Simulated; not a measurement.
# CsAg: candidate structures, part 3 of 4

2 trial structures of CsAg are relaxed, then compared.

DFT PBE, scalar-relativistic, plane waves, PAW. The steps go on from the part before.

### Step 7. Relaxing cell and atoms (candidate B)

input.yaml

```yaml
crystal:
  lattice:
    - [1.7878343049, 1.0322066172, 5.6945833416]
    - [-1.7878343049, 1.0322066172, 5.6945833416]
    - [0.0, -2.0644132344, 5.6945833416]
  atoms:
    - { symbol: Cs, position: [0.0, 0.0, 0.0] }
    - { symbol: Ag, position: [0.5, 0.5, 0.5] }
basis:
  ecutwfc: 420
kpoints:
  mp_grid: { grid: [18, 18, 18] }
hamiltonian:
  xc: pbe
scf:
  occupations: { method: gaussian, width: 0.1 }
output:
  forces: true
  stress: true
  eigenvalues: true
relax:
  adjacent_minimum: "off"
  f_tol: 0.01
  max_steps: 80
  cell: { stress_tol: 0.05 }
```

Command:

```sh
> dft run input.yaml --threads 1 --pin off --max-ram 2560MiB --backend cpu --events-out ev --progress --plain --runs-dir out
```

The log of the run:

```text
Warning: RAYON_NUM_THREADS=1 ignored (pool sized by the plan → 1); use --threads N
basis.fft_grid_basis auto: the FFT boxes are laid along the combinations [[1, 0, -1], [0, 1, -1], [0, 0, 1]] of the cell's own vectors, 3.576, 3.576 and 6.057 Å long. The dense box has 24×24×45 points. Along the cell's own vectors, as sized, it would have 45×45×45, 3.52 times as many. Of the 12 symmetry operations that the crystal satisfies within crystal.symmetry.tolerance (time reversal apart; of a slab, those that keep its plane) the dense box along the cell's own vectors carries 12, and the one as laid loses 8 of those. basis.fft_grid_basis: typed keeps the cell's own vectors: state it where this run's energies or levels are differenced outside the engine with another run's, or held beside a run that keeps those vectors.
Engine: dft, aarch64-unknown-linux-gnu
Pseudopotentials: kind: paw
Pseudopotential: Cs, paw, valence charge 9, recommended cutoff 420 eV (normal), Cs.paw
Pseudopotential: Ag, paw, valence charge 19, recommended cutoff 420 eV (normal), Ag.paw
Functional definition: PBE
  parameter kappa = 0.804
  parameter beta = 0.06672455060314922
  exchange = pbe_x(kappa = kappa, mu = beta*pi^2/3)
  correlation = pbe_c(beta = beta)
Crystal: 2 atoms, lattice volume = 63.053 Å³
Basis set: ecut = 420 eV, 1213 PW (Γ), FFT grids on a1−a3, a2−a3, a3, exchange–correlation on 48×48×90 points (8 copies of the dense FFT grid, shifted against one another)
Bands: 18, of which v1, the nominal top of the filled ones, is band 14 counted from 1 (13 counted from 0)
Symmetry: 12 space group operations
Space group: R-3m (ITA 166), of the structure as read, at distance tolerance 4.0e-5 Å
k-points: 580 of 5832
Non-local potential: Cs, projectors of the file, l = 0: 3, l = 1: 2, l = 2: 2, l = 3: 2
Non-local potential: Ag, projectors of the file, l = 0: 3, l = 1: 2, l = 2: 2, l = 3: 1
PAW form: soft (Blöchl's): semilocal exchange-correlation on the pseudo side does not see the compensation charge
PAW one-centre angular grid: Cs, 194 points (default); XC on 64 Gauss nodes
PAW one-centre angular grid: Ag, 590 points (default); XC on 64 Gauss nodes
Initial density: superposition of atomic densities (neutral atoms: chi_scale 0, normalization atom), corrected by the library's trained network
Initial wavefunctions: pseudopotential atomic-orbital guess
Functional: x = pbe(κ = 0.804, μ = 0.2195149727645171), c = pbe(β = 0.06672455060314922)
SCF iter   1: F=—  HF=-13260.320895 eV  |F-HF|=—  |Δ(HF+E_count)|=         —  Δρ=4.49e-3  dr2=4.90e-2  ethr=1.77e-3  ⟨swp⟩=5.6  Hψ=51408  notcnv=0
preconditioner: auto → Kerker (q_TF=auto, 2.383 Å⁻¹)  [metal: Δε(μ)=0.005 eV  Ē_g=8.651 eV  σ=0.100 eV  W_gap=0.03  n_scr=16 (ndim 8)  ℏωp=19.8 eV  f_vac=0.000  D(μ)=0.65/eV (n_scr^D=2)]
SCF iter   2: F=—  HF=-13260.315141 eV  |F-HF|=—  |Δ(HF+E_count)|=   5.75e-3  Δρ=2.58e-3  dr2=2.20e-2  ethr=1.75e-4  ⟨swp⟩=1.1  Hψ=15127  notcnv=0
SCF iter   3: F=—  HF=-13260.310654 eV  |F-HF|=—  |Δ(HF+E_count)|=   4.49e-3  Δρ=1.72e-3  dr2=7.23e-3  ethr=7.87e-5  ⟨swp⟩=1.4  Hψ=10673  notcnv=0
SCF iter   4: F=—  HF=-13260.308848 eV  |F-HF|=—  |Δ(HF+E_count)|=   1.81e-3  Δρ=4.93e-4  dr2=2.64e-4  ethr=2.58e-5  ⟨swp⟩=2.7  Hψ=14948  notcnv=0
SCF iter   5: F=—  HF=-13260.308842 eV  |F-HF|=—  |Δ(HF+E_count)|=   6.30e-6  Δρ=1.35e-4  dr2=1.16e-5  ethr=9.43e-7  ⟨swp⟩=2.3  Hψ=17853  notcnv=0
SCF iter   6: F=—  HF=-13260.308843 eV  |F-HF|=—  |Δ(HF+E_count)|=   1.37e-6  Δρ=3.62e-5  dr2=8.09e-7  ethr=4.14e-8  ⟨swp⟩=2.0  Hψ=15775  notcnv=0
SCF iter   7: F=-13260.308844 eV  HF=-13260.308844 eV  |F-HF|=1.61e-8  |Δ(HF+E_count)|=   3.36e-7  Δρ=7.32e-6  dr2=4.29e-8  ethr=3.57e-10  ⟨swp⟩=6.8  Hψ=52546  notcnv=0
SCF 1 converged in 7 iterations: F = -13260.308844 eV  dr2 = 4.29e-8
relax step   1: F+E_penalty+E_count = -13260.30884375 eV  Δ(F+E_penalty+E_count) = +0.000e0 eV  max|allowed force component| = 4.081e-28 eV/Å  Δτ_max = 0.0000 Å  P = +3.783 GPa  Ω = 63.053 Å³  (7 SCF iters, dr2 threshold 1.00e-7 eV, accepted)
Crystal: 2 atoms, lattice volume = 69.182 Å³
Basis set: ecut = 420 eV, 1357 PW (Γ), FFT grids on a1−a3, a2−a3, a3, exchange–correlation on 48×48×90 points (8 copies of the dense FFT grid, shifted against one another)
Initial density: handed on by an earlier stage of this run
Initial wavefunctions: those handed on with the density
iter 1 solved again at ethr=4.43e-4 eV; its pass at ethr=3.10e-3 eV (dr2=1.24e-1 eV) is discarded
SCF iter   1: F=—  HF=-13260.502732 eV  |F-HF|=—  |Δ(HF+E_count)|=         —  Δρ=8.42e-3  dr2=1.26e-1  ethr=4.43e-4  ⟨swp⟩=1.2  Hψ=66273  notcnv=0
preconditioner: auto → Kerker (q_TF=auto, 2.346 Å⁻¹)  [metal: Δε(μ)=0.035 eV  Ē_g=8.565 eV  σ=0.100 eV  W_gap=0.19  n_scr=16 (ndim 8)  ℏωp=18.9 eV  f_vac=0.000  D(μ)=0.42/eV (n_scr^D=0)]
SCF iter   2: F=—  HF=-13260.478383 eV  |F-HF|=—  |Δ(HF+E_count)|=   2.43e-2  Δρ=3.94e-3  dr2=3.71e-2  ethr=4.43e-4  ⟨swp⟩=2.1  Hψ=13026  notcnv=0
SCF iter   3: F=—  HF=-13260.469853 eV  |F-HF|=—  |Δ(HF+E_count)|=   8.53e-3  Δρ=1.84e-3  dr2=1.22e-2  ethr=1.32e-4  ⟨swp⟩=1.0  Hψ=15084  notcnv=0
SCF iter   4: F=—  HF=-13260.466193 eV  |F-HF|=—  |Δ(HF+E_count)|=   3.66e-3  Δρ=7.07e-4  dr2=9.75e-4  ethr=4.36e-5  ⟨swp⟩=2.5  Hψ=13480  notcnv=0
SCF iter   5: F=—  HF=-13260.466002 eV  |F-HF|=—  |Δ(HF+E_count)|=   1.91e-4  Δρ=3.24e-4  dr2=1.17e-4  ethr=3.48e-6  ⟨swp⟩=2.4  Hψ=15683  notcnv=0
SCF iter   6: F=—  HF=-13260.465999 eV  |F-HF|=—  |Δ(HF+E_count)|=   2.84e-6  Δρ=9.17e-5  dr2=8.56e-6  ethr=4.19e-7  ⟨swp⟩=2.2  Hψ=16151  notcnv=0
SCF iter   7: F=—  HF=-13260.466000 eV  |F-HF|=—  |Δ(HF+E_count)|=   6.80e-7  Δρ=1.31e-5  dr2=2.00e-7  ethr=7.14e-10  ⟨swp⟩=4.7  Hψ=57842  notcnv=0
SCF iter   8: F=-13260.466000 eV  HF=-13260.466000 eV  |F-HF|=5.37e-9  |Δ(HF+E_count)|=   1.04e-7  Δρ=3.14e-6  dr2=1.08e-8  ethr=7.14e-10  ⟨swp⟩=4.7  Hψ=42743  notcnv=0
SCF 2 converged in 8 iterations: F = -13260.466000 eV  dr2 = 1.08e-8
relax step   2: F+E_penalty+E_count = -13260.46599999 eV  Δ(F+E_penalty+E_count) = -1.572e-1 eV  max|allowed force component| = 2.861e-28 eV/Å  Δτ_max = 0.0000 Å  P = +2.395 GPa  Ω = 69.182 Å³  energy of the carried Pulay correction = -7.548e-4 eV  (8 SCF iters, dr2 threshold 2.00e-7 eV, accepted)
Crystal: 2 atoms, lattice volume = 75.099 Å³
Basis set: ecut = 420 eV, 1501 PW (Γ), FFT grids on a1−a3, a2−a3, a3, exchange–correlation on 48×48×90 points (8 copies of the dense FFT grid, shifted against one another)
iter 1 solved again at ethr=2.81e-4 eV; its pass at ethr=3.10e-3 eV (dr2=7.88e-2 eV) is discarded
SCF iter   1: F=—  HF=-13260.621294 eV  |F-HF|=—  |Δ(HF+E_count)|=         —  Δρ=6.72e-3  dr2=7.93e-2  ethr=2.81e-4  ⟨swp⟩=1.0  Hψ=71672  notcnv=0
preconditioner: auto → Kerker (q_TF=auto, 2.315 Å⁻¹)  [metal: Δε(μ)=0.014 eV  Ē_g=8.386 eV  σ=0.100 eV  W_gap=0.08  n_scr=16 (ndim 8)  ℏωp=18.2 eV  f_vac=0.002  D(μ)=0.36/eV (n_scr^D=0)]
SCF iter   2: F=—  HF=-13260.605320 eV  |F-HF|=—  |Δ(HF+E_count)|=   1.60e-2  Δρ=3.21e-3  dr2=2.10e-2  ethr=2.81e-4  ⟨swp⟩=2.0  Hψ=12787  notcnv=0
SCF iter   3: F=—  HF=-13260.600362 eV  |F-HF|=—  |Δ(HF+E_count)|=   4.96e-3  Δρ=1.46e-3  dr2=6.72e-3  ethr=7.49e-5  ⟨swp⟩=1.0  Hψ=14716  notcnv=0
SCF iter   4: F=—  HF=-13260.598463 eV  |F-HF|=—  |Δ(HF+E_count)|=   1.90e-3  Δρ=5.63e-4  dr2=6.50e-4  ethr=2.40e-5  ⟨swp⟩=2.2  Hψ=14373  notcnv=0
SCF iter   5: F=—  HF=-13260.598345 eV  |F-HF|=—  |Δ(HF+E_count)|=   1.18e-4  Δρ=2.94e-4  dr2=1.06e-4  ethr=2.32e-6  ⟨swp⟩=2.1  Hψ=16198  notcnv=0
SCF iter   6: F=—  HF=-13260.598347 eV  |F-HF|=—  |Δ(HF+E_count)|=   1.99e-6  Δρ=9.49e-5  dr2=8.66e-6  ethr=3.77e-7  ⟨swp⟩=2.5  Hψ=17538  notcnv=0
SCF iter   7: F=—  HF=-13260.598349 eV  |F-HF|=—  |Δ(HF+E_count)|=   1.61e-6  Δρ=1.83e-5  dr2=4.25e-7  ethr=3.09e-8  ⟨swp⟩=2.0  Hψ=15194  notcnv=0
SCF iter   8: F=-13260.598349 eV  HF=-13260.598349 eV  |F-HF|=1.46e-8  |Δ(HF+E_count)|=   1.29e-7  Δρ=4.23e-6  dr2=2.62e-8  ethr=7.14e-10  ⟨swp⟩=6.3  Hψ=51714  notcnv=0
SCF 3 converged in 8 iterations: F = -13260.598349 eV  dr2 = 2.62e-8
relax step   3: F+E_penalty+E_count = -13260.59834879 eV  Δ(F+E_penalty+E_count) = -1.323e-1 eV  max|allowed force component| = 3.282e-28 eV/Å  Δτ_max = 0.0000 Å  P = +1.694 GPa  Ω = 75.099 Å³  energy of the carried Pulay correction = -1.411e-3 eV  (8 SCF iters, dr2 threshold 2.00e-7 eV, accepted)
[... from here on, the SCF cycles and remarks between the steps are left out ...]
relax step   4: F+E_penalty+E_count = -13260.70916979 eV  Δ(F+E_penalty+E_count) = -1.108e-1 eV  max|allowed force component| = 2.609e-28 eV/Å  Δτ_max = 0.0000 Å  P = +1.251 GPa  Ω = 79.903 Å³  energy of the carried Pulay correction = -1.888e-3 eV  (8 SCF iters, dr2 threshold 2.00e-7 eV, accepted)
relax step   5: F+E_penalty+E_count = -13260.77081180 eV  Δ(F+E_penalty+E_count) = -6.164e-2 eV  max|allowed force component| = 2.777e-28 eV/Å  Δτ_max = 0.0000 Å  P = +0.262 GPa  Ω = 85.018 Å³  energy of the carried Pulay correction = -2.365e-3 eV  (8 SCF iters, dr2 threshold 2.00e-7 eV, accepted)
relax step   6: F+E_penalty+E_count = -13260.77538380 eV  Δ(F+E_penalty+E_count) = -4.572e-3 eV  max|allowed force component| = 3.576e-29 eV/Å  Δτ_max = 0.0000 Å  P = -0.334 GPa  Ω = 86.808 Å³  energy of the carried Pulay correction = -2.516e-3 eV  (6 SCF iters, dr2 threshold 2.00e-7 eV, accepted)
relax step   7: F+E_penalty+E_count = -13260.77684886 eV  Δ(F+E_penalty+E_count) = -1.465e-3 eV  max|allowed force component| = 1.430e-28 eV/Å  Δτ_max = 0.0000 Å  P = -0.015 GPa  Ω = 85.770 Å³  energy of the carried Pulay correction = -2.422e-3 eV  (6 SCF iters, dr2 threshold 2.00e-7 eV, accepted)
relax step   8: F+E_penalty+E_count = -13260.77688907 eV  Δ(F+E_penalty+E_count) = -4.021e-5 eV  max|allowed force component| = 4.838e-29 eV/Å  Δτ_max = 0.0000 Å  P = -0.001 GPa  Ω = 85.686 Å³  energy of the carried Pulay correction = -2.413e-3 eV  (5 SCF iters, dr2 threshold 8.00e-9 eV, accepted)
relax step   9: F+E_penalty+E_count = -13260.85311536 eV  Δ(F+E_penalty+E_count) = -7.623e-2 eV  max|allowed force component| = 6.311e-29 eV/Å  Δτ_max = 0.0000 Å  P = +1.487 GPa  Ω = 85.686 Å³  stress off target by 2.14e0 GPa  SCF on the basis re-selected at this cell (its energy is not comparable with the rows above)  (9 SCF iters)
relax step  10: F+E_penalty+E_count = -13260.93779499 eV  Δ(F+E_penalty+E_count) = -8.468e-2 eV  max|allowed force component| = 2.524e-29 eV/Å  Δτ_max = 0.0000 Å  P = +1.145 GPa  Ω = 91.411 Å³  energy of the carried Pulay correction = -4.909e-4 eV  (7 SCF iters, dr2 threshold 2.00e-7 eV, accepted)
relax step  11: F+E_penalty+E_count = -13261.00478885 eV  Δ(F+E_penalty+E_count) = -6.699e-2 eV  max|allowed force component| = 1.073e-28 eV/Å  Δτ_max = 0.0000 Å  P = +0.770 GPa  Ω = 97.350 Å³  energy of the carried Pulay correction = -9.978e-4 eV  (6 SCF iters, dr2 threshold 2.00e-7 eV, accepted)
relax step  12: F+E_penalty+E_count = -13261.05309010 eV  Δ(F+E_penalty+E_count) = -4.830e-2 eV  max|allowed force component| = 1.199e-28 eV/Å  Δτ_max = 0.0000 Å  P = +0.417 GPa  Ω = 102.690 Å³  energy of the carried Pulay correction = -1.441e-3 eV  (6 SCF iters, dr2 threshold 2.00e-7 eV, accepted)
relax step  13: F+E_penalty+E_count = -13261.07783549 eV  Δ(F+E_penalty+E_count) = -2.475e-2 eV  max|allowed force component| = 1.197e-29 eV/Å  Δτ_max = 0.0000 Å  P = +0.118 GPa  Ω = 105.483 Å³  energy of the carried Pulay correction = -1.638e-3 eV  (6 SCF iters, dr2 threshold 2.00e-7 eV, accepted)
relax step  14: F+E_penalty+E_count = -13261.07713916 eV  Δ(F+E_penalty+E_count) = +6.963e-4 eV  max|allowed force component| = 2.735e-29 eV/Å  Δτ_max = 0.0000 Å  P = -0.168 GPa  Ω = 108.175 Å³  energy of the carried Pulay correction = -1.873e-3 eV  (6 SCF iters, dr2 threshold 5.89e-8 eV, rejected (line search))
relax step  15: F+E_penalty+E_count = -13261.07824665 eV  Δ(F+E_penalty+E_count) = -4.112e-4 eV  max|allowed force component| = 2.104e-29 eV/Å  Δτ_max = 0.0000 Å  P = +0.022 GPa  Ω = 106.282 Å³  energy of the carried Pulay correction = -1.705e-3 eV  (7 SCF iters, accepted)
relax step  16: F+E_penalty+E_count = -13261.10128200 eV  Δ(F+E_penalty+E_count) = -2.304e-2 eV  max|allowed force component| = 4.838e-29 eV/Å  Δτ_max = 0.0000 Å  P = +0.453 GPa  Ω = 106.282 Å³  stress off target by 6.58e-1 GPa  SCF on the basis re-selected at this cell (its energy is not comparable with the rows above)  (7 SCF iters)
relax step  17: F+E_penalty+E_count = -13261.11406006 eV  Δ(F+E_penalty+E_count) = -1.278e-2 eV  max|allowed force component| = 3.313e-29 eV/Å  Δτ_max = 0.0000 Å  P = +0.325 GPa  Ω = 108.855 Å³  energy of the carried Pulay correction = -1.868e-4 eV  (5 SCF iters, dr2 threshold 2.00e-7 eV, accepted)
relax step  18: F+E_penalty+E_count = -13261.12721066 eV  Δ(F+E_penalty+E_count) = -1.315e-2 eV  max|allowed force component| = 1.709e-29 eV/Å  Δτ_max = 0.0000 Å  P = +0.159 GPa  Ω = 112.481 Å³  energy of the carried Pulay correction = -4.471e-4 eV  (5 SCF iters, dr2 threshold 2.00e-7 eV, accepted)
relax step  19: F+E_penalty+E_count = -13261.13456935 eV  Δ(F+E_penalty+E_count) = -7.359e-3 eV  max|allowed force component| = 1.722e-29 eV/Å  Δτ_max = 0.0000 Å  P = -0.006 GPa  Ω = 116.140 Å³  energy of the carried Pulay correction = -7.047e-4 eV  (6 SCF iters, dr2 threshold 1.78e-7 eV, accepted)
relax step  20: F+E_penalty+E_count = -13261.13469666 eV  Δ(F+E_penalty+E_count) = -1.273e-4 eV  max|allowed force component| = 3.313e-29 eV/Å  Δτ_max = 0.0000 Å  P = -0.017 GPa  Ω = 116.339 Å³  energy of the carried Pulay correction = -7.180e-4 eV  (7 SCF iters, accepted)
Basis set: ecut = 420 eV, 2253 PW (Γ), FFT grids on a1−a3, a2−a3, a3, exchange–correlation on 80×80×80 points (8 copies of the dense FFT grid, shifted against one another)
iter 1 solved again at ethr=9.06e-8 eV; its pass at ethr=3.10e-3 eV (dr2=2.54e-5 eV) is discarded
SCF iter   1: F=—  HF=-13261.132194 eV  |F-HF|=—  |Δ(HF+E_count)|=         —  Δρ=2.31e-4  dr2=3.61e-6  ethr=9.06e-8  ⟨swp⟩=3.4  Hψ=83544  notcnv=0
preconditioner: auto → none  [insulator: Δε(μ)=1.166 eV  Ē_g=7.891 eV  σ=0.100 eV  W_gap=1.00  n_scr=14 (ndim 8)  ℏωp=14.6 eV  f_vac=0.199  D(μ)=0.00/eV (n_scr^D=0)  ε∞_Penn≈4.4]
SCF iter   2: F=—  HF=-13261.134529 eV  |F-HF|=—  |Δ(HF+E_count)|=   2.34e-3  Δρ=1.18e-4  dr2=1.59e-6  ethr=1.29e-8  ⟨swp⟩=2.0  Hψ=15688  notcnv=0
SCF iter   3: F=—  HF=-13261.135157 eV  |F-HF|=—  |Δ(HF+E_count)|=   6.28e-4  Δρ=5.55e-5  dr2=4.25e-7  ethr=5.67e-9  ⟨swp⟩=2.5  Hψ=16643  notcnv=0
SCF iter   4: F=—  HF=-13261.135320 eV  |F-HF|=—  |Δ(HF+E_count)|=   1.63e-4  Δρ=1.34e-5  dr2=2.27e-8  ethr=1.52e-9  ⟨swp⟩=2.0  Hψ=15758  notcnv=0
SCF iter   5: F=—  HF=-13261.135330 eV  |F-HF|=—  |Δ(HF+E_count)|=   1.07e-5  Δρ=1.53e-6  dr2=1.57e-9  ethr=8.11e-11  ⟨swp⟩=2.0  Hψ=15677  notcnv=0
SCF iter   6: F=—  HF=-13261.135331 eV  |F-HF|=—  |Δ(HF+E_count)|=   1.10e-7  Δρ=1.51e-7  dr2=6.29e-11  ethr=5.59e-12  ⟨swp⟩=2.0  Hψ=15751  notcnv=0
SCF iter   7: F=-13261.135331 eV  HF=-13261.135331 eV  |F-HF|=1.09e-11  |Δ(HF+E_count)|=  3.09e-10  Δρ=3.61e-8  dr2=3.96e-12  ethr=1.00e-12  ⟨swp⟩=6.3  Hψ=46440  notcnv=0
SCF 21 converged in 7 iterations: F = -13261.135331 eV  dr2 = 3.96e-12
relax step  21: F+E_penalty+E_count = -13261.13533057 eV  Δ(F+E_penalty+E_count) = -6.339e-4 eV  max|allowed force component| = 3.418e-29 eV/Å  Δτ_max = 0.0000 Å  P = -0.009 GPa  Ω = 116.339 Å³  stress off target by 2.74e-2 GPa  SCF on the basis re-selected at this cell (its energy is not comparable with the rows above)  (7 SCF iters)
basis re-selected at this cell: Δ(F+E_penalty+E_count) = -6.339e-4 eV, ΔP = +0.008 GPa vs the last step (what re-selecting the basis moved, of the pressure what is left beyond the Pulay correction that the steps carried, after the strain that the cell walked since its last selection, with what the two solves' SCF thresholds leave and, on support functions, any second-order correction that the steps lacked; it is no measure of the basis error at this ecutwfc). The dense FFT grid was sized anew with the basis: this SCF ran on 40×40×40 points, the steps before it on 36×36×40, so part of this shift can come from that change (see relax.cell in the input reference). This SCF's stress stands 2.74e-2 GPa from its target on what of the cell is left free (relax.cell.stress_tol is 5.00e-2 GPa) and its largest allowed force component is 3.42e-29 eV/Å (relax.f_tol is 1.00e-2 eV/Å): within both
SCF converged after 7 iterations
Free energy (F): -13261.135331 eV
Harris-Foulkes:  -13261.135331 eV  (|F-HF|=1.09e-11)
Internal energy: -13261.135331 eV  (E = F + TS)
E sigma→0 (E₀):  -13261.135331 eV
Fermi energy:    3.859146 eV
--- Per-component energies (eV) ---
  E_band       = -535.916961
  E_kinetic    = 671.450005
  E_local      = -4448.534367  (includes V_loc(G=0)·N_el)
  E_nonlocal   = 110.334967
  E_hartree    = 1963.044889
  E_xc         = -358.025454
  E_vxc        = -359.493124  (∫ρ·V_xc dr)
  E_paw        = -8970.320706  (= ΣΔE_a)
  E_vpaw       = -435.764610  (= ΣTr[D̂ρ^β])
  E_aug_tail   = 0.000310  (compensation charges beyond the density's cutoff)
  E_ewald      = -2229.084974
  E_smearing   = -0.000000  (= −TS)
  E_closure    = 0.000000  (closes the sum)
  Σ components = -13261.135331   (vs F -13261.135331, Δ=0.00e0)
--- Forces (eV/Å), atoms counted from 1 ---
  atom   1  Cs     0.00000000     0.00000000    -0.00000000
  atom   2  Ag     0.00000000     0.00000000     0.00000000
  max |Σ_I F_I| component: 6.63e-29 eV/Å
--- Stress (GPa, compression-positive) ---
        0.000382      -0.000000       0.000000
       -0.000000       0.000382      -0.000000
        0.000000      -0.000000      -0.027412
  P = ⅓ Tr σ = -0.0089 GPa (-0.089 kbar)
--- Band table (eV; the first three rows and the last of 580) ---
  k-point 0: bands = ["-87.0518", "-50.5437", "-50.5425", "-50.5425", "-18.5720", "-5.3447", "-5.3447", "-5.3444", "0.4873", "0.4873", "0.5177", "0.5208", "0.5208", "1.6729", "7.7532", "7.7968", "7.7968", "8.5599"]
  k-point 1: bands = ["-87.0518", "-50.5437", "-50.5425", "-50.5425", "-18.5718", "-5.3500", "-5.3456", "-5.3453", "0.4898", "0.4898", "0.5188", "0.5215", "0.5221", "1.7031", "7.6261", "7.7352", "7.7756", "8.3041"]
  k-point 2: bands = ["-87.0518", "-50.5437", "-50.5425", "-50.5425", "-18.5713", "-5.3649", "-5.3482", "-5.3478", "0.4972", "0.4972", "0.5221", "0.5237", "0.5257", "1.7925", "7.2321", "7.5924", "7.6344", "8.1438"]
  k-point 579: bands = ["-87.0518", "-50.5437", "-50.5425", "-50.5425", "-18.5658", "-5.5065", "-5.3725", "-5.3725", "0.5429", "0.5580", "0.5580", "0.5766", "0.5766", "3.2511", "4.4372", "6.4106", "6.4106", "9.1415"]
--- Relaxed structure (18 steps of the walk, 17 accepted, 3 SCFs on fresh bases) ---
  F+E_penalty+E_count = -13261.13533057 eV   max|allowed force component| = 3.418e-29 eV/Å   (the final SCF, on the basis selected at the relaxed cell)
  cell:  # Å, volume = 116.3394 Å³
    - [2.732240152401452, 1.577459587479682, 4.498818816020651]
    - [-2.732240152401452, 1.577459587479682, 4.498818816020651]
    - [1.629365111648258e-33, -3.154919174959363, 4.498818816020651]
  atoms:
    - { symbol: Cs, position: [2.511308128519805e-35, 3.416899629978038e-35, 2.9155143577332356e-35] }
    - { symbol: Ag, position: [0.5, 0.5, 0.5] }
```

Wall time 14 min (1 thread of Arm Neoverse V2, shared host); peak memory 1.2 GiB.

Step by step:

```
step  E - E(step 1) (eV/cell)  largest force component (eV/Å)  pressure (GPa)  volume (Å³)
   1                   0.0000                          0.0000            3.78        63.05
   2                  -0.1572                          0.0000            2.40        69.18
   3                  -0.2895                          0.0000            1.69        75.10
   4                  -0.4003                          0.0000            1.25        79.90
   5                  -0.4620                          0.0000            0.26        85.02
   6                  -0.4665                          0.0000           -0.33        86.81
   7                  -0.4680                          0.0000           -0.01        85.77
   8                  -0.4680                          0.0000            0.00        85.69
   9                  -0.5443                          0.0000            1.49        85.69
  10                  -0.6290                          0.0000            1.15        91.41
  11                  -0.6959                          0.0000            0.77        97.35
  12                  -0.7442                          0.0000            0.42       102.69
  13                  -0.7690                          0.0000            0.12       105.48
  14                  -0.7683                          0.0000           -0.17       108.18
  15                  -0.7694                          0.0000            0.02       106.28
  16                  -0.7924                          0.0000            0.45       106.28
  17                  -0.8052                          0.0000            0.33       108.85
  18                  -0.8184                          0.0000            0.16       112.48
  19                  -0.8257                          0.0000           -0.01       116.14
  20                  -0.8259                          0.0000           -0.02       116.34
  21                  -0.8265                          0.0000           -0.01       116.34
```

Step 1 is the start. Steps 9, 16, 21 each repeat the geometry before them on a plane-wave basis chosen anew, so the energy can jump there without any move. Step 14 was tried and not accepted.

Lengths and angles in the start's conventional setting:

|  | before | after | change |
| --- | --- | --- | --- |
| a (Å) | 3.576 | 5.464 | +52.8 % |
| b (Å) | 3.576 | 5.464 | +52.8 % |
| c (Å) | 17.084 | 13.496 | -21.0 % |
| volume (Å³/atom) | 31.53 | 58.17 | +84.5 % |
| shortest distance (Å) | 3.517 | 3.875 | +10.2 % |
| space group (0.01 Å) | R-3m | R-3m | same |

Forces and stress were held to the start's 12 operations: a distortion of lower symmetry was not tested.

[end of part 3 of 4]
